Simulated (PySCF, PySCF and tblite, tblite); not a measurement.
# C₇H₁₂O: conformers and averaged spectra, part 2 of 3

PySCF and tblite. Atoms count from 0. The steps go on from the part before.

### Step 6. Shieldings, conformer 3: B3LYP/pcSseg-1 in chloroform

What the job is given:

```
{"job": {"xc": "B3LYP", "basis": "pcSseg-1", "solvent": "chloroform", "kind": "nmr", "pop": false}, "charge": 0, "multiplicity": 1}
O      3.483352     0.374610    -0.413619
C      2.496407     0.142386     0.225484
C      1.088426     0.157062    -0.295090
C      0.461260    -1.231078    -0.114088
C     -0.989057    -1.226916    -0.587307
C     -1.798566    -0.182905     0.175221
C     -1.179589     1.199757    -0.003257
C      0.269965     1.203084     0.472404
H      2.562705    -0.112570     1.303738
H      1.107383     0.414986    -1.358379
H      0.498932    -1.508384     0.942217
H      1.035992    -1.968875    -0.677673
H     -1.423566    -2.217512    -0.440157
H     -1.021782    -1.002328    -1.655527
H     -1.813560    -0.439516     1.236970
H     -2.829880    -0.177870    -0.182155
H     -1.750211     1.940462     0.560285
H     -1.216123     1.480444    -1.058038
H      0.303523     0.973917     1.540295
H      0.709242     2.191924     0.325642
```

Standard output:

```text
coarse grid: 16128 points
cycle   1  E = -348.9395603485  dE =  9.949e-01  |g| = 8.499e-01  |ddm| = 3.936e+00
cycle   2  E = -348.5853496682  dE =  3.542e-01  |g| = 1.600e+00  |ddm| = 2.031e+00
cycle   3  E = -349.0792514317  dE = -4.939e-01  |g| = 1.931e-01  |ddm| = 1.500e+00
cycle   4  E = -349.0869452721  dE = -7.694e-03  |g| = 7.452e-02  |ddm| = 2.120e-01
cycle   5  E = -349.0881888707  dE = -1.244e-03  |g| = 1.486e-02  |ddm| = 7.403e-02
cycle   6  E = -349.0882366463  dE = -4.778e-05  |g| = 3.868e-03  |ddm| = 1.587e-02
cycle   7  E = -349.0882396835  dE = -3.037e-06  |g| = 8.249e-04  |ddm| = 3.971e-03
final grid: 154128 points
cycle   8  E = -349.1663507086  dE = -5.825e-05  |g| = 8.715e-03  |ddm| = 3.758e-02
cycle   9  E = -349.1663229270  dE =  2.778e-05  |g| = 1.443e-02  |ddm| = 1.783e-02
cycle  10  E = -349.1663678879  dE = -4.496e-05  |g| = 2.379e-03  |ddm| = 1.182e-02
cycle  11  E = -349.1663689174  dE = -1.029e-06  |g| = 3.427e-04  |ddm| = 1.849e-03
cycle  12  E = -349.1663689411  dE = -2.367e-08  |g| = 1.020e-04  |ddm| = 3.757e-04
cycle  13  E = -349.1663689433  dE = -2.252e-09  |g| = 2.390e-05  |ddm| = 9.288e-05
cycle  14  E = -349.1663689434  dE = -1.281e-10  |g| = 3.557e-06  |ddm| = 2.215e-05
converged SCF energy = -349.1663689434

GIAO shielding tensors (ppm)
atom      isotropic    diamagn.    paramagn.     s11        s22        s33       span
  0 O     -313.381     397.216    -710.597   -874.820   -403.061    337.737   1212.558
  1 C      -32.879     248.516    -281.395   -130.447    -43.553     75.362    205.809
  2 C      123.275     249.351    -126.076    101.838    109.337    158.651     56.813
  3 C      151.733     247.866     -96.133    146.786    151.602    156.810     10.024
  4 C      152.081     246.301     -94.220    146.008    153.879    156.355     10.346
  5 C      150.761     246.982     -96.221    145.424    151.023    155.835     10.411
  6 C      152.071     246.307     -94.235    145.999    153.866    156.349     10.349
  7 C      151.717     247.868     -96.151    146.748    151.598    156.805     10.057
  8 H       22.162      28.326      -6.164     19.046     20.988     26.452      7.407
  9 H       29.945      33.497      -3.551     27.995     28.097     33.743      5.749
 10 H       30.387      31.977      -1.590     27.463     28.216     35.483      8.021
 11 H       30.166      30.702      -0.536     25.652     28.336     36.510     10.858
 12 H       29.883      29.343       0.540     25.287     27.836     36.526     11.238
 13 H       30.443      31.144      -0.701     26.965     28.368     35.997      9.032
 14 H       30.539      30.961      -0.421     27.251     28.439     35.928      8.677
 15 H       30.028      29.064       0.964     25.548     27.868     36.667     11.119
 16 H       29.881      29.342       0.540     25.286     27.834     36.525     11.239
 17 H       30.443      31.145      -0.702     26.967     28.367     35.995      9.027
 18 H       30.388      31.979      -1.590     27.467     28.216     35.482      8.015
 19 H       30.167      30.703      -0.535     25.653     28.338     36.511     10.858
```

Wall time 30 s (1 thread of Arm Neoverse V1, shared host); peak memory 1.2 GiB.

This run: HOMO -6.97 eV, LUMO -0.78 eV; dipole 3.68 D.

### Step 7. Shieldings, conformer 4: B3LYP/pcSseg-1 in chloroform

What the job is given:

```
{"job": {"xc": "B3LYP", "basis": "pcSseg-1", "solvent": "chloroform", "kind": "nmr", "pop": false}, "charge": 0, "multiplicity": 1}
O      3.280206     0.194650    -0.074095
C      2.102448     0.123517    -0.291388
C      1.038421     0.068847     0.769346
C      0.094882     1.277297     0.662605
C     -0.830781     1.201051    -0.548305
C     -1.625368    -0.100684    -0.536175
C     -0.681823    -1.298900    -0.527898
C      0.245313    -1.244855     0.683139
H      1.725174     0.093173    -1.330328
H      1.550692     0.107125     1.737438
H      0.685068     2.195596     0.626057
H     -0.513667     1.309235     1.569699
H     -0.252560     1.268619    -1.471219
H     -1.514632     2.052338    -0.527490
H     -2.278775    -0.146635    -1.409514
H     -2.255947    -0.131070     0.355592
H     -0.098600    -1.312424    -1.450038
H     -1.259802    -2.224932    -0.492483
H      0.940524    -2.087011     0.660722
H     -0.355924    -1.334261     1.591302
```

Standard output:

```text
coarse grid: 16128 points
cycle   1  E = -348.9349618394  dE =  9.933e-01  |g| = 8.491e-01  |ddm| = 3.919e+00
cycle   2  E = -348.5898387356  dE =  3.451e-01  |g| = 1.584e+00  |ddm| = 1.896e+00
cycle   3  E = -349.0739645255  dE = -4.841e-01  |g| = 2.006e-01  |ddm| = 1.378e+00
cycle   4  E = -349.0822828149  dE = -8.318e-03  |g| = 7.441e-02  |ddm| = 2.156e-01
cycle   5  E = -349.0835360771  dE = -1.253e-03  |g| = 1.270e-02  |ddm| = 7.257e-02
cycle   6  E = -349.0835698542  dE = -3.378e-05  |g| = 3.558e-03  |ddm| = 1.363e-02
cycle   7  E = -349.0835723935  dE = -2.539e-06  |g| = 8.531e-04  |ddm| = 3.599e-03
final grid: 154128 points
cycle   8  E = -349.1622271649  dE = -5.252e-05  |g| = 8.458e-03  |ddm| = 3.220e-02
cycle   9  E = -349.1621986734  dE =  2.849e-05  |g| = 1.445e-02  |ddm| = 1.725e-02
cycle  10  E = -349.1622431387  dE = -4.447e-05  |g| = 2.279e-03  |ddm| = 1.135e-02
cycle  11  E = -349.1622441010  dE = -9.623e-07  |g| = 3.231e-04  |ddm| = 1.709e-03
cycle  12  E = -349.1622441221  dE = -2.107e-08  |g| = 8.108e-05  |ddm| = 3.570e-04
cycle  13  E = -349.1622441234  dE = -1.348e-09  |g| = 2.493e-05  |ddm| = 7.886e-05
cycle  14  E = -349.1622441235  dE = -1.418e-10  |g| = 3.677e-06  |ddm| = 2.343e-05
converged SCF energy = -349.1622441235

GIAO shielding tensors (ppm)
atom      isotropic    diamagn.    paramagn.     s11        s22        s33       span
  0 O     -339.298     397.410    -736.708   -961.587   -410.144    353.837   1315.424
  1 C      -36.077     250.996    -287.073   -137.878    -65.798     95.445    233.324
  2 C      129.812     248.896    -119.085    114.234    116.309    158.892     44.658
  3 C      149.191     246.426     -97.235    142.233    149.714    155.625     13.392
  4 C      154.869     246.883     -92.014    147.764    154.554    162.290     14.525
  5 C      150.000     246.833     -96.833    144.070    151.179    154.749     10.679
  6 C      154.853     246.877     -92.024    147.754    154.529    162.276     14.522
  7 C      149.167     246.436     -97.269    142.214    149.690    155.596     13.381
  8 H       21.072      30.223      -9.151     18.077     19.245     25.892      7.815
  9 H       29.707      31.905      -2.198     26.906     27.790     34.425      7.519
 10 H       29.838      30.221      -0.382     25.368     28.456     35.691     10.323
 11 H       30.035      31.071      -1.035     26.126     28.511     35.469      9.343
 12 H       29.863      31.214      -1.351     26.628     27.722     35.239      8.611
 13 H       30.082      29.310       0.772     25.360     28.117     36.769     11.409
 14 H       29.779      29.289       0.490     25.395     27.835     36.106     10.710
 15 H       30.336      30.769      -0.433     27.055     28.523     35.431      8.376
 16 H       29.863      31.214      -1.351     26.629     27.723     35.237      8.609
 17 H       30.082      29.313       0.770     25.360     28.117     36.769     11.409
 18 H       29.836      30.223      -0.386     25.367     28.455     35.687     10.319
 19 H       30.034      31.073      -1.039     26.125     28.511     35.468      9.344
```

Wall time 30 s (1 thread of Arm Neoverse V1, shared host); peak memory 1.1 GiB.

This run: HOMO -6.95 eV, LUMO -0.87 eV; dipole 3.66 D.

### Step 8. Couplings, conformer 1: B3LYP/6-31G*+pcJ-1

What the job is given:

```
{"job": {"xc": "B3LYP", "basis": {"default": "6-31G*", "H": "pcJ-1"}, "nuclei": ["H", "F", "P", "Si", "B"], "kind": "j"}, "charge": 0, "multiplicity": 1}
O      3.161189     0.892901    -0.183364
C      2.501486     0.039702     0.338865
C      1.006367     0.047709     0.493434
C      0.367383     1.269168    -0.163967
C     -1.146625     1.243440     0.016472
C     -1.732489    -0.042457    -0.559454
C     -1.098170    -1.262114     0.102689
C      0.416337    -1.245870    -0.083279
H      2.977947    -0.869964     0.762065
H      0.803068     0.062432     1.572612
H      0.613835     1.267352    -1.227604
H      0.787549     2.178239     0.269544
H     -1.591184     2.108720    -0.478382
H     -1.388161     1.306679     1.080454
H     -1.543614    -0.076347    -1.634708
H     -2.813652    -0.059542    -0.408687
H     -1.509876    -2.176921    -0.328269
H     -1.332891    -1.259087     1.169746
H      0.651348    -1.300750    -1.148602
H      0.865004    -2.112613     0.407401
```

Standard output:

```text
coarse grid: 16128 points
cycle   1  E = -349.1012798232  dE =  1.029e+00  |g| = 8.730e-01  |ddm| = 3.736e+00
cycle   2  E = -348.5875132791  dE =  5.138e-01  |g| = 1.805e+00  |ddm| = 2.562e+00
cycle   3  E = -349.2592294162  dE = -6.717e-01  |g| = 2.201e-01  |ddm| = 1.965e+00
cycle   4  E = -349.2694817638  dE = -1.025e-02  |g| = 9.421e-02  |ddm| = 2.908e-01
cycle   5  E = -349.2714958638  dE = -2.014e-03  |g| = 1.708e-02  |ddm| = 1.002e-01
cycle   6  E = -349.2715622603  dE = -6.640e-05  |g| = 4.279e-03  |ddm| = 1.938e-02
cycle   7  E = -349.2715663056  dE = -4.045e-06  |g| = 1.131e-03  |ddm| = 5.261e-03
final grid: 154128 points
cycle   8  E = -349.2086237439  dE = -5.069e-05  |g| = 8.745e-03  |ddm| = 2.926e-02
cycle   9  E = -349.2085971062  dE =  2.664e-05  |g| = 1.402e-02  |ddm| = 1.981e-02
cycle  10  E = -349.2086415315  dE = -4.443e-05  |g| = 2.743e-03  |ddm| = 1.350e-02
cycle  11  E = -349.2086430103  dE = -1.479e-06  |g| = 4.152e-04  |ddm| = 2.499e-03
cycle  12  E = -349.2086430463  dE = -3.596e-08  |g| = 1.064e-04  |ddm| = 4.774e-04
cycle  13  E = -349.2086430489  dE = -2.595e-09  |g| = 2.757e-05  |ddm| = 1.130e-04
cycle  14  E = -349.2086430491  dE = -1.849e-10  |g| = 4.704e-06  |ddm| = 2.904e-05
converged SCF energy = -349.2086430491

Indirect spin-spin couplings (Hz)
  i      j    bonds     total        FC       PSO       DSO        SD
  8 H    9 H    3      0.301     0.231     0.171    -0.100         -
  8 H   10 H    4     -0.969    -0.464     0.950    -1.455         -
  8 H   11 H    4     -0.987    -0.443     1.008    -1.552         -
  8 H   12 H    5      0.761     1.131     0.936    -1.306         -
  8 H   14 H    6     -0.246    -0.018     0.616    -0.844         -
  8 H   15 H    6     -0.358    -0.059     0.791    -1.090         -
  8 H   16 H    5     -0.195    -0.024     0.576    -0.747         -
  8 H   19 H    4      0.403    -0.163    -1.160     1.727         -
  9 H   10 H    3     10.640    11.446     1.712    -2.518         -
  9 H   11 H    3      3.226     3.138     0.011     0.077         -
  9 H   12 H    4     -0.670    -0.254     0.970    -1.386         -
  9 H   13 H    4      0.270    -0.268    -1.212     1.750         -
  9 H   14 H    5     -0.456    -0.031     0.976    -1.402         -
  9 H   16 H    4     -0.432    -0.024     0.967    -1.375         -
  9 H   17 H    4      0.220    -0.339    -1.243     1.802         -
  9 H   18 H    3     12.804    13.600     1.732    -2.527         -
  9 H   19 H    3      3.383     3.252     0.044     0.086         -
 10 H   11 H    2    -14.517   -14.354     1.502    -1.665         -
 10 H   12 H    3      3.830     3.817     0.090    -0.077         -
 10 H   13 H    3     12.992    13.843     1.733    -2.584         -
 10 H   14 H    4      0.220    -0.286    -1.159     1.665         -
 10 H   15 H    4     -0.694    -0.263     0.990    -1.421         -
 10 H   16 H    5     -0.210     0.108     0.710    -1.029         -
 10 H   17 H    5     -0.448    -0.004     0.990    -1.434         -
 10 H   18 H    4      0.271    -0.272    -1.236     1.778         -
 10 H   19 H    4     -0.645    -0.215     1.002    -1.432         -
 11 H   12 H    3      3.744     3.790     0.177    -0.224         -
 11 H   13 H    3      3.625     3.608     0.086    -0.069         -
 11 H   14 H    4     -0.710    -0.285     0.988    -1.413         -
 11 H   15 H    4      1.110     1.571     1.200    -1.661         -
 11 H   17 H    5     -0.224     0.089     0.711    -1.024         -
 11 H   18 H    4     -0.714    -0.284     1.012    -1.442         -
 11 H   19 H    4      1.610     2.107     1.250    -1.747         -
 12 H   13 H    2    -13.632   -13.335     1.743    -2.040         -
 12 H   14 H    3      3.607     3.627     0.153    -0.173         -
 12 H   15 H    3      3.539     3.625     0.248    -0.334         -
 12 H   16 H    4      0.990     1.470     1.232    -1.711         -
 12 H   17 H    4     -0.710    -0.258     1.025    -1.477         -
 12 H   18 H    5     -0.216     0.103     0.713    -1.032         -
 13 H   14 H    3     12.424    13.308     1.789    -2.673         -
 13 H   15 H    3      3.587     3.609     0.159    -0.181         -
 13 H   16 H    4     -0.745    -0.294     1.023    -1.475         -
 13 H   17 H    4      0.186    -0.290    -1.108     1.584         -
 13 H   18 H    5     -0.439     0.009     0.999    -1.447         -
 13 H   19 H    5     -0.246     0.072     0.729    -1.047         -
 14 H   15 H    2    -13.643   -13.336     1.762    -2.069         -
 14 H   16 H    3      3.589     3.613     0.159    -0.184         -
 14 H   17 H    3     12.406    13.293     1.790    -2.678         -
 14 H   18 H    4      0.220    -0.286    -1.169     1.675         -
 14 H   19 H    4     -0.719    -0.284     0.994    -1.429         -
 15 H   16 H    3      3.612     3.695     0.245    -0.328         -
 15 H   17 H    3      3.507     3.532     0.166    -0.190         -
 15 H   18 H    4     -0.657    -0.221     0.998    -1.434         -
 15 H   19 H    4      0.928     1.397     1.207    -1.676         -
 16 H   17 H    2    -13.489   -13.183     1.749    -2.055         -
 16 H   18 H    3      3.560     3.559     0.110    -0.110         -
 16 H   19 H    3      3.839     3.894     0.185    -0.240         -
 17 H   18 H    3     12.365    13.230     1.750    -2.614         -
 17 H   19 H    3      3.548     3.543     0.112    -0.107         -
 18 H   19 H    2    -13.089   -12.856     1.618    -1.851         -
```

It took 48 s on 1 thread of Arm Neoverse V1, shared host; peak memory 1.1 GiB.

This run: HOMO -6.77 eV, LUMO -0.51 eV; dipole 2.64 D.

### Step 9. Couplings, conformer 2: B3LYP/6-31G*+pcJ-1

What the job is given:

```
{"job": {"xc": "B3LYP", "basis": {"default": "6-31G*", "H": "pcJ-1"}, "nuclei": ["H", "F", "P", "Si", "B"], "kind": "j"}, "charge": 0, "multiplicity": 1}
O     -2.284675     1.307975     0.886162
C     -2.045009     0.269490     0.338506
C     -1.023516     0.047991    -0.745638
C     -0.017538     1.197606    -0.833782
C      0.906870     1.208294     0.380956
C      1.612478    -0.134884     0.538061
C      0.588805    -1.258538     0.666631
C     -0.312815    -1.296142    -0.564137
H     -2.617525    -0.649164     0.587886
H     -1.610387     0.009091    -1.674764
H     -0.558785     2.143324    -0.890566
H      0.574222     1.084796    -1.744918
H      0.319180     1.418463     1.276093
H      1.643971     2.005966     0.270350
H      2.255775    -0.115188     1.419893
H      2.244619    -0.319883    -0.334236
H     -0.021571    -1.091528     1.557679
H      1.097423    -2.218104     0.781217
H     -1.049063    -2.097838    -0.468551
H      0.292392    -1.501047    -1.449879
```

Standard output:

```text
coarse grid: 16128 points
cycle   1  E = -349.0995409136  dE =  1.033e+00  |g| = 8.717e-01  |ddm| = 3.738e+00
cycle   2  E = -348.5907023389  dE =  5.088e-01  |g| = 1.796e+00  |ddm| = 2.494e+00
cycle   3  E = -349.2566797481  dE = -6.660e-01  |g| = 2.259e-01  |ddm| = 1.914e+00
cycle   4  E = -349.2674535995  dE = -1.077e-02  |g| = 9.508e-02  |ddm| = 2.955e-01
cycle   5  E = -349.2694995476  dE = -2.046e-03  |g| = 1.505e-02  |ddm| = 1.009e-01
cycle   6  E = -349.2695508671  dE = -5.132e-05  |g| = 3.382e-03  |ddm| = 1.795e-02
cycle   7  E = -349.2695531816  dE = -2.314e-06  |g| = 1.139e-03  |ddm| = 4.291e-03
final grid: 154128 points
cycle   8  E = -349.2067876120  dE = -5.931e-05  |g| = 8.288e-03  |ddm| = 3.816e-02
cycle   9  E = -349.2067655277  dE =  2.208e-05  |g| = 1.293e-02  |ddm| = 1.831e-02
cycle  10  E = -349.2068036947  dE = -3.817e-05  |g| = 2.615e-03  |ddm| = 1.247e-02
cycle  11  E = -349.2068050043  dE = -1.310e-06  |g| = 4.595e-04  |ddm| = 2.402e-03
cycle  12  E = -349.2068050483  dE = -4.399e-08  |g| = 9.205e-05  |ddm| = 5.088e-04
cycle  13  E = -349.2068050502  dE = -1.843e-09  |g| = 2.841e-05  |ddm| = 1.007e-04
cycle  14  E = -349.2068050504  dE = -1.946e-10  |g| = 4.710e-06  |ddm| = 3.127e-05
converged SCF energy = -349.2068050504

Indirect spin-spin couplings (Hz)
  i      j    bonds     total        FC       PSO       DSO        SD
  8 H    9 H    3     -0.246    -0.197     0.413    -0.461         -
  8 H   10 H    4     -0.923    -0.321     1.069    -1.672         -
  8 H   11 H    4      1.508     2.005     1.236    -1.733         -
  8 H   13 H    5     -0.168     0.297     1.054    -1.519         -
  8 H   14 H    6     -0.200     0.068     0.661    -0.929         -
  8 H   16 H    5      0.481     0.037    -0.948     1.392         -
  8 H   17 H    5     -0.215    -0.062     0.446    -0.599         -
  8 H   18 H    4      0.430    -0.230    -1.386     2.046         -
  8 H   19 H    4     -0.545    -0.188     0.952    -1.309         -
  9 H   10 H    3      2.892     2.862     0.118    -0.088         -
  9 H   11 H    3      4.887     4.760    -0.101     0.228         -
  9 H   12 H    4     -1.026    -0.534     1.087    -1.580         -
  9 H   13 H    4      0.541     0.996     1.194    -1.650         -
  9 H   15 H    5     -0.244     0.034     0.646    -0.924         -
  9 H   16 H    4     -0.761    -0.304     1.089    -1.546         -
  9 H   17 H    4      0.961     1.407     1.208    -1.655         -
  9 H   18 H    3      3.132     3.070     0.156    -0.093         -
  9 H   19 H    3      5.774     5.659    -0.063     0.178         -
 10 H   11 H    2    -13.469   -13.218     1.640    -1.890         -
 10 H   12 H    3      4.065     3.974    -0.120     0.211         -
 10 H   13 H    3      3.418     3.450     0.159    -0.191         -
 10 H   14 H    4      1.046     1.506     1.195    -1.655         -
 10 H   15 H    4     -0.694    -0.263     1.000    -1.430         -
 10 H   16 H    5     -0.224     0.109     0.724    -1.057         -
 10 H   17 H    5      0.172     0.696     1.210    -1.734         -
 10 H   18 H    4      1.539     2.036     1.245    -1.743         -
 10 H   19 H    4     -0.475    -0.046     1.008    -1.436         -
 11 H   12 H    3     12.937    13.777     1.709    -2.549         -
 11 H   13 H    3      4.241     4.225     0.081    -0.065         -
 11 H   14 H    4     -0.783    -0.339     1.009    -1.452         -
 11 H   15 H    4      0.181    -0.277    -1.074     1.532         -
 11 H   16 H    5     -0.448     0.006     1.002    -1.456         -
 11 H   17 H    5     -0.216     0.124     0.761    -1.101         -
 11 H   18 H    4     -0.548    -0.123     1.007    -1.433         -
 11 H   19 H    4      0.335    -0.122    -1.060     1.517         -
 12 H   13 H    2    -14.120   -13.879     1.628    -1.869         -
 12 H   14 H    3      3.740     3.721     0.079    -0.060         -
 12 H   15 H    3     13.052    13.903     1.731    -2.582         -
 12 H   16 H    4      0.249    -0.303    -1.295     1.847         -
 12 H   17 H    4     -0.708    -0.283     0.967    -1.392         -
 12 H   18 H    5     -0.263     0.086     0.759    -1.108         -
 12 H   19 H    5     -0.454    -0.001     0.985    -1.438         -
 13 H   14 H    3      3.609     3.683     0.219    -0.293         -
 13 H   15 H    3      3.668     3.684     0.146    -0.162         -
 13 H   16 H    4     -0.692    -0.257     0.989    -1.423         -
 13 H   17 H    4      1.047     1.524     1.223    -1.700         -
 13 H   19 H    5     -0.208     0.115     0.717    -1.040         -
 14 H   15 H    2    -13.398   -13.101     1.746    -2.042         -
 14 H   16 H    3      3.355     3.360     0.116    -0.121         -
 14 H   17 H    3      3.917     3.987     0.209    -0.278         -
 14 H   18 H    4      1.099     1.569     1.213    -1.683         -
 14 H   19 H    4     -0.696    -0.255     1.004    -1.445         -
 15 H   16 H    3     12.453    13.317     1.746    -2.610         -
 15 H   17 H    3      3.324     3.355     0.172    -0.203         -
 15 H   18 H    4     -0.689    -0.258     0.990    -1.421         -
 15 H   19 H    4      0.208    -0.294    -1.173     1.675         -
 16 H   17 H    2    -13.459   -13.198     1.677    -1.938         -
 16 H   18 H    3      3.479     3.458     0.066    -0.045         -
 16 H   19 H    3     13.426    14.281     1.741    -2.595         -
 17 H   18 H    3      3.724     3.766     0.165    -0.208         -
 17 H   19 H    3      3.631     3.648     0.149    -0.167         -
 18 H   19 H    2    -13.927   -13.672     1.661    -1.917         -
```

It took 49 s on 1 thread of Arm Neoverse V1, shared host; peak memory 1.1 GiB.

In short: HOMO -6.83 eV, LUMO -0.64 eV; dipole 2.42 D.

[end of part 2 of 3]
